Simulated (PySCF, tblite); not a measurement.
# Hf2H6O7, a small molecule taken as a stand-in for a surface group (hafnium hydroxide): NMR shifts, core binding energies and electronic excitations

What NMR shifts, core binding energies and electronic excitations should one expect for `[OH][Hf]([OH])([OH])[O][Hf]([OH])([OH])[OH]`?

Computed with tblite 0.8.0 and PySCF 2.14.0; each step states its level. No surroundings beyond the atoms listed, unless a continuum is named. Atoms count from 0, parts from 1.

## 1. Starting point

15 atoms, charge 0, multiplicity 1; geometry: distance geometry start.

## 2. Relaxing the cluster with GFN2-xTB

Job settings and geometry (Å):

```
{"job": {"kind": "relax", "xc": "GFN2-xTB", "basis": "xTB"}, "charge": 0, "multiplicity": 1}
O      1.536647    -2.757460    -1.002309
Hf     0.446622    -1.018744    -1.149881
O      1.697489     0.610059    -1.070509
O     -0.620565    -1.036970    -2.953411
O     -0.935461    -0.957038     0.409633
Hf    -0.955647     0.512823     1.880382
O     -2.354043     0.012512     3.317137
O     -1.441198     2.341212     1.042672
O      0.915517     0.636080     2.791693
H      1.892667    -3.136736    -0.163668
H      2.184556     0.988750    -1.831764
H     -1.470341    -0.590554    -3.088963
H     -2.472228    -0.849242     3.739427
H     -0.768259     2.972115     0.695225
H      1.537792    -0.121317     2.880738
```

Method: GFN2-xTB geometry optimisation, gas phase.

On the command line:

```sh
OMP_NUM_THREADS=1 python cluster_run.py task.json out
```

The driver reads the jobs from task.json and runs them one after another.

Log:

```text
step      E/eV     max force
  0    -943.74863    1.490
  1    -943.90946    1.381
  2    -944.53100    2.186
  3    -944.83973    1.306
  4    -944.90688    0.789
  5    -944.93611    0.429
  6    -944.95707    0.396
  7    -944.97487    0.430
  8    -945.00427    0.700
  9    -945.04917    0.787
 10    -945.09520    0.509
 11    -945.11133    0.287
 12    -945.11941    0.218
 13    -945.12679    0.253
 14    -945.13591    0.448
 15    -945.15077    0.608
 16    -945.16983    0.570
 17    -945.18939    0.450
 18    -945.20469    0.381
 19    -945.21182    0.247
 20    -945.21696    0.241
 21    -945.22301    0.238
 22    -945.23195    0.247
 23    -945.23869    0.340
 24    -945.25086    0.396
 25    -945.26445    0.367
 26    -945.27666    0.256
 27    -945.28353    0.226
 28    -945.28682    0.170
 29    -945.28964    0.133
 30    -945.29236    0.156
 31    -945.29536    0.168
 32    -945.29960    0.174
 33    -945.30573    0.232
 34    -945.31204    0.245
 35    -945.31772    0.254
 36    -945.32180    0.201
 37    -945.32720    0.222
 38    -945.33160    0.249
 39    -945.33929    0.291
 40    -945.35061    0.508
 41    -945.36352    0.498
 42    -945.37866    0.496
 43    -945.39061    0.364
 44    -945.38940    0.932
 45    -945.40701    0.238
 46    -945.41514    0.165
 47    -945.43330    0.629
 48    -945.44839    0.241
 49    -945.46459    0.308
 50    -945.47981    0.470
 51    -945.49667    0.620
 52    -945.50736    0.444
 53    -945.51820    0.331
 54    -945.52903    0.389
 55    -945.53812    0.275
 56    -945.54693    0.368
 57    -945.55725    0.373
 58    -945.56997    0.346
 59    -945.58274    0.382
 60    -945.59413    0.293
 61    -945.60206    0.264
 62    -945.61029    0.229
 63    -945.61837    0.205
 64    -945.62376    0.173
 65    -945.62716    0.173
 66    -945.63006    0.220
 67    -945.63341    0.293
 68    -945.63790    0.205
 69    -945.65382    0.219
 70    -945.66164    0.222
 71    -945.66762    0.199
 72    -945.67072    0.281
 73    -945.67324    0.155
 74    -945.67591    0.152
 75    -945.68540    0.199
 76    -945.69442    0.218
 77    -945.70309    0.346
 78    -945.70931    0.376
 79    -945.71708    0.431
 80    -945.72427    0.223
 81    -945.72707    0.523
 82    -945.73448    0.325
 83    -945.74098    0.191
 84    -945.74763    0.163
 85    -945.75557    0.388
 86    -945.75965    0.290
 87    -945.77044    0.155
 88    -945.77767    0.220
 89    -945.78439    0.266
 90    -945.78751    0.350
 91    -945.79286    0.224
 92    -945.79787    0.164
 93    -945.80328    0.161
 94    -945.80795    0.199
 95    -945.81439    0.272
 96    -945.81923    0.263
 97    -945.82327    0.304
 98    -945.82861    0.229
 99    -945.83187    0.128
100    -945.83413    0.137
101    -945.83639    0.104
102    -945.83788    0.119
103    -945.83979    0.127
104    -945.84234    0.143
105    -945.84531    0.156
106    -945.84800    0.139
107    -945.85083    0.107
108    -945.85262    0.085
109    -945.85409    0.079
110    -945.85516    0.089
111    -945.85607    0.094
112    -945.85704    0.079
113    -945.85819    0.072
114    -945.85928    0.094
115    -945.86037    0.083
116    -945.86143    0.086
117    -945.86255    0.084
118    -945.86373    0.097
119    -945.86487    0.106
120    -945.86591    0.090
121    -945.86697    0.198
122    -945.86815    0.119
123    -945.86970    0.125
124    -945.87135    0.093
125    -945.87203    0.082
126    -945.87271    0.063
127    -945.87318    0.072
128    -945.87360    0.063
129    -945.87409    0.071
130    -945.87488    0.072
131    -945.87612    0.111
132    -945.87767    0.127
133    -945.87916    0.108
134    -945.88086    0.126
135    -945.88244    0.219
136    -945.88406    0.255
137    -945.88688    0.178
138    -945.89270    0.466
139    -945.89782    0.324
140    -945.90242    0.708
141    -945.91098    0.342
142    -945.92122    0.273
143    -945.93071    0.420
144    -945.93463    0.412
145    -945.94222    0.533
146    -945.94925    0.384
147    -945.95777    0.217
148    -945.96539    0.934
149    -945.97960    0.371
150    -945.99516    0.396
151    -945.99508    1.328
152    -946.01472    0.789
153    -946.02537    0.242
154    -946.03593    0.536
155    -946.04365    0.504
156    -946.05166    0.240
157    -946.05264    0.447
158    -946.05629    0.095
159    -946.05760    0.090
160    -946.05974    0.124
161    -946.06125    0.110
162    -946.06373    0.111
163    -946.06858    0.155
164    -946.07214    0.138
165    -946.07289    0.446
166    -946.07540    0.149
167    -946.07695    0.118
168    -946.07836    0.105
169    -946.08069    0.095
170    -946.08165    0.121
171    -946.08336    0.080
172    -946.08467    0.087
173    -946.08599    0.086
174    -946.08705    0.099
175    -946.08820    0.091
176    -946.08943    0.094
177    -946.09071    0.092
178    -946.09173    0.085
179    -946.09240    0.059
180    -946.09284    0.053
181    -946.09330    0.065
182    -946.09380    0.066
183    -946.09432    0.063
184    -946.09477    0.046
185    -946.09515    0.043
186    -946.09547    0.044
187    -946.09581    0.050
188    -946.09610    0.050
189    -946.09630    0.060
190    -946.09642    0.028
191    -946.09652    0.026
192    -946.09660    0.021
193    -946.09666    0.013
194    -946.09669    0.014
195    -946.09672    0.014
196    -946.09676    0.018
197    -946.09680    0.019
198    -946.09682    0.015
199    -946.09685    0.015
200    -946.09688    0.016
201    -946.09688    0.016
202    -946.09786    0.120
203    -946.09828    0.105
204    -946.09928    0.101
205    -946.09987    0.162
206    -946.09729    0.469
207    -946.10048    0.239
208    -946.09968    0.349
209    -946.10154    0.222
210    -946.10042    0.285
211    -946.10243    0.106
212    -946.09913    0.407
213    -946.10259    0.100
214    -946.10146    0.209
215    -946.10365    0.053
216    -946.10401    0.063
217    -946.10448    0.149
218    -946.10513    0.128
219    -946.10600    0.100
220    -946.10603    0.165
221    -946.10596    0.183
222    -946.10621    0.149
223    -946.10655    0.079
224    -946.10633    0.108
225    -946.10674    0.052
226    -946.10672    0.104
227    -946.10687    0.019
228    -946.10688    0.027
229    -946.10692    0.014
230    -946.10696    0.012
231    -946.10697    0.014
232    -946.10698    0.009
233    -946.10698    0.005
```

Relaxation path:

```csv
step,energy from step 0 (eV),largest force (eV/Å)
0,0.0000,1.4909
9,-1.3005,0.7864
18,-1.4561,0.3811
27,-1.5349,0.2258
36,-1.5732,0.2005
45,-1.6584,0.2381
54,-1.7804,0.3890
63,-1.8697,0.2046
72,-1.9221,0.2812
81,-1.9784,0.5224
90,-2.0389,0.3497
99,-2.0832,0.1274
108,-2.1040,0.0841
117,-2.1139,0.0836
126,-2.1241,0.0629
135,-2.1338,0.2185
144,-2.1860,0.4119
153,-2.2767,0.2429
162,-2.3151,0.1116
171,-2.3347,0.0797
180,-2.3442,0.0532
189,-2.3477,0.0599
198,-2.3482,0.0151
207,-2.3518,0.2392
216,-2.3554,0.0627
225,-2.3581,0.0525
233,-2.3583,0.0057
```

Close pairs (by a distance rule), those that changed most:

```csv
bond,before (Å),after (Å),change (Å)
Hf1–O7,4.434,2.311,-2.123
O2–Hf5,3.969,2.268,-1.701
Hf1–Hf5,3.673,2.924,-0.749
Hf5–H14,2.760,2.401,-0.359
Hf1–H11,2.760,2.411,-0.349
Hf1–H9,2.748,2.402,-0.346
Hf5–H12,2.759,2.433,-0.326
Hf1–O3,2.096,1.889,-0.207
```

Bonds that formed: Hf1–O7, O2–Hf5.

## 3. Optimising the geometry at PBE0-D3(BJ)/def2-SVP

Job settings and geometry (Å):

```
{"job": {"xc": "PBE0", "basis": "def2-SVP", "d3": "d3bj", "grid": 2, "kind": "geom", "shake": 0.01}, "charge": 0, "multiplicity": 1}
O      1.546803    -1.934626    -1.998019
Hf     0.156666    -0.741205    -1.423893
O      1.599773     0.165408     0.015033
O     -1.098891    -0.791550    -2.799306
O     -0.716254    -1.136668     0.224289
Hf    -0.303056     0.512125     1.182026
O     -1.740620     1.471033     1.920895
O     -0.534401     1.366813    -0.769761
O      0.589102     0.262807     2.851969
H      2.145528    -2.082895    -1.269342
H      2.303008     0.813266    -0.169730
H     -2.017576    -0.678302    -2.430074
H     -1.749731     1.521606     2.874680
H     -1.481795     1.637935    -0.928080
H      1.290519    -0.411119     2.733982
```

Log:

```text
step   0  E = -625.70773606  max force = 0.073947
step   1  E = -625.72951836  max force = 0.020671
step   2  E = -625.73540744  max force = 0.008676
step   3  E = -625.73938624  max force = 0.009479
step   4  E = -625.74572823  max force = 0.011291
step   5  E = -625.74785111  max force = 0.006137
step   6  E = -625.75168308  max force = 0.005365
step   7  E = -625.75298848  max force = 0.005330
step   8  E = -625.75358508  max force = 0.005428
step   9  E = -625.75401969  max force = 0.004296
step  10  E = -625.75463111  max force = 0.003031
step  11  E = -625.75521516  max force = 0.002678
step  12  E = -625.75560326  max force = 0.001907
step  13  E = -625.75567205  max force = 0.001074
step  14  E = -625.75571436  max force = 0.000754
step  15  E = -625.75579134  max force = 0.000827
step  16  E = -625.75581538  max force = 0.000722
step  17  E = -625.75583370  max force = 0.000539
step  18  E = -625.75584826  max force = 0.000562
step  19  E = -625.75586585  max force = 0.000649
step  20  E = -625.75587716  max force = 0.000491
step  21  E = -625.75588322  max force = 0.000376
optimisation converged
```

Wall time 13 min (1 thread of Arm Neoverse V2, shared host); peak memory 1.2 GiB.

Step by step:

| step | energy from step 0 (eV) | largest force component (eV/Å) |
| --- | --- | --- |
| 0 | 0.0000 | 3.8025 |
| 1 | -0.5927 | 1.0629 |
| 2 | -0.7530 | 0.4461 |
| 3 | -0.8612 | 0.4874 |
| 4 | -1.0338 | 0.5806 |
| 5 | -1.0916 | 0.3156 |
| 6 | -1.1959 | 0.2759 |
| 7 | -1.2314 | 0.2741 |
| 8 | -1.2476 | 0.2791 |
| 9 | -1.2594 | 0.2209 |
| 10 | -1.2761 | 0.1559 |
| 11 | -1.2920 | 0.1377 |
| 12 | -1.3025 | 0.0981 |
| 13 | -1.3044 | 0.0552 |
| 14 | -1.3056 | 0.0388 |
| 15 | -1.3077 | 0.0425 |
| 16 | -1.3083 | 0.0371 |
| 17 | -1.3088 | 0.0277 |
| 18 | -1.3092 | 0.0289 |
| 19 | -1.3097 | 0.0334 |
| 20 | -1.3100 | 0.0252 |
| 21 | -1.3102 | 0.0193 |

Distances of close pairs at the start and the end, largest changes first:

```csv
bond,before (Å),after (Å),change (Å)
Hf1–H11,2.397,2.887,+0.490
Hf5–H14,2.408,2.867,+0.458
Hf5–H12,2.445,2.882,+0.437
Hf1–H9,2.404,2.837,+0.433
Hf1–O7,2.313,2.178,-0.135
O2–Hf5,2.259,2.177,-0.082
Hf1–O3,1.863,1.943,+0.080
Hf5–O7,2.143,2.218,+0.074
```

The final coordinates are the input of the step that follows.

```
                         at the end point                value
  point group (found at 0.08 Å tolerance)                   C1
rotational constants (GHz, main isotopes)  1.714, 0.371, 0.333
                        dipole moment (D)                 2.91
```

## 4. NMR shieldings: PBE0/def2-SVP+pcSseg-1

Job settings and geometry (Å):

```
{"job": {"kind": "nmr", "xc": "PBE0", "basis": {"default": "pcSseg-1", "Hf": "def2-SVP"}}, "charge": 0, "multiplicity": 1}
O      1.385195    -1.821716    -2.204446
Hf     0.025138    -0.736929    -1.312026
O      1.543604     0.069766     0.081768
O     -1.426834    -0.661863    -2.601254
O     -0.663648    -1.248664     0.463388
Hf    -0.136703     0.383091     1.429673
O     -1.686792     1.379984     2.059765
O     -0.459224     1.256975    -0.582696
O      0.958799     0.166981     3.024912
H      2.225356    -2.276232    -2.227844
H      2.222529     0.707342    -0.155690
H     -2.020157    -0.651765    -3.347853
H     -2.319374     1.884962     2.564498
H     -1.333353     1.617447    -0.777461
H      1.674100    -0.095048     3.599908
```

Method: GIAO PBE0/pcSseg-1 Hf:def2-SVP NMR shielding, scalar relativity only through core potentials, gas phase.

Log:

```text
coarse grid: 68776 points
cycle   1  E = -625.3263137261  dE = -2.460e+01  |g| = 1.966e+00  |ddm| = 1.099e+01
cycle   2  E = -624.1714470298  dE =  1.155e+00  |g| = 3.120e+00  |ddm| = 3.923e+00
cycle   3  E = -625.9813601510  dE = -1.810e+00  |g| = 7.733e-01  |ddm| = 2.684e+00
cycle   4  E = -626.0937663367  dE = -1.124e-01  |g| = 1.641e-01  |ddm| = 5.487e-01
cycle   5  E = -626.0962191200  dE = -2.453e-03  |g| = 1.019e-01  |ddm| = 1.441e-01
cycle   6  E = -626.0983698759  dE = -2.151e-03  |g| = 1.269e-02  |ddm| = 8.112e-02
cycle   7  E = -626.0984013821  dE = -3.151e-05  |g| = 3.836e-03  |ddm| = 1.147e-02
cycle   8  E = -626.0984034123  dE = -2.030e-06  |g| = 1.960e-03  |ddm| = 3.227e-03
final grid: 141440 points
cycle   9  E = -626.0984281915  dE =  1.128e-06  |g| = 3.401e-03  |ddm| = 3.390e-03
cycle  10  E = -626.0984234783  dE =  4.713e-06  |g| = 6.162e-03  |ddm| = 5.324e-03
cycle  11  E = -626.0984302494  dE = -6.771e-06  |g| = 1.758e-04  |ddm| = 3.459e-03
cycle  12  E = -626.0984302543  dE = -4.920e-09  |g| = 4.482e-05  |ddm| = 1.176e-04
cycle  13  E = -626.0984302547  dE = -3.581e-10  |g| = 9.213e-06  |ddm| = 3.429e-05
converged SCF energy = -626.0984302547

GIAO shielding tensors (ppm)
atom      isotropic    diamagn.    paramagn.     s11        s22        s33       span
  0 O      165.827     392.846    -227.019     23.371    146.498    327.611    304.240
  1 Hf         nan         nan         nan        nan        nan        nan        nan
  2 O      186.397     395.152    -208.755    137.680    179.053    242.459    104.779
  3 O      178.385     391.518    -213.133     65.912    144.588    324.656    258.744
  4 O     -262.420     395.649    -658.069   -605.030   -102.099    -80.131    524.899
  5 Hf         nan         nan         nan        nan        nan        nan        nan
  6 O      177.934     391.094    -213.160     60.564    147.914    325.325    264.761
  7 O      142.691     394.807    -252.115     15.109    188.898    224.067    208.957
  8 O      171.988     392.675    -220.687     48.071    136.551    331.342    283.271
  9 H       28.133      31.312      -3.179     21.569     22.456     40.372     18.803
 10 H       29.076      32.129      -3.053     24.399     25.493     37.334     12.935
 11 H       28.925      30.969      -2.044     21.837     22.501     42.437     20.599
 12 H       28.852      30.845      -1.993     21.867     22.449     42.238     20.372
 13 H       26.490      31.448      -4.958     22.510     24.910     32.049      9.539
 14 H       28.620      31.281      -2.661     21.725     22.281     41.852     20.127
```

Run time: 51 s. Hardware: 1 thread of Arm Neoverse V2, shared host; peak memory 1.3 GiB.

The references, computed at this level on geometries of the same kind, shield at (ppm): 1H TMS 31.27, 17O H2O 334.6. Their shielding less the atom's gives the shift. The references are single molecules in the gas phase, so shifts against H2O, NH3, PH3, H3PO4 or CFCl3 are not on the usual liquid scales and can be off by tens of ppm.

```
atoms                           environment  σ (ppm)  δ (ppm)
  H13  hydrogen on an oxygen bonded to 2 Hf    26.49     4.78
   H9    hydrogen on an oxygen bonded to Hf    28.13     3.13
  H14    hydrogen on an oxygen bonded to Hf    28.62     2.65
  H12    hydrogen on an oxygen bonded to Hf    28.85     2.42
  H11    hydrogen on an oxygen bonded to Hf    28.92     2.34
  H10  hydrogen on an oxygen bonded to 2 Hf    29.08     2.19
   O4                 oxygen bonded to 2 Hf   -262.4    597.0
   O7              oxygen bonded to 2 Hf, H    142.7    191.9
   O0                oxygen bonded to Hf, H    165.8    168.7
   O8                oxygen bonded to Hf, H    172.0    162.6
   O6                oxygen bonded to Hf, H    177.9    156.6
   O3                oxygen bonded to Hf, H    178.4    156.2
   O2              oxygen bonded to 2 Hf, H    186.4    148.2
```

Atoms past Kr carry core potentials, so their printed shieldings have no meaning and are left out of the table.

The run also stored atomic charges by several schemes (e):

| atoms | Mulliken | ESP fit |
| --- | --- | --- |
| O0 | -0.61 | -1.00 |
| Hf1 | 1.53 | 2.08 |
| O2 | -0.73 | -1.11 |
| O3 | -0.61 | -1.08 |
| O4 | -0.72 | -0.90 |
| Hf5 | 1.54 | 2.12 |
| O6 | -0.61 | -1.10 |
| O7 | -0.71 | -0.97 |
| O8 | -0.60 | -1.04 |

Mayer bond orders: O0–Hf1 1.04, Hf1–O2 0.42, Hf1–O3 1.03, Hf1–O4 0.97, O4–Hf5 0.98, Hf5–O6 1.03, Hf5–O7 0.44, Hf5–O8 1.05, Hf1–Hf5 0.07, Hf1–O7 0.50, O2–Hf5 0.46.

With diffuse functions Mulliken charges and Mayer bond orders lose their meaning; the other schemes are steadier.

(Part 1 of 2 ends here.)
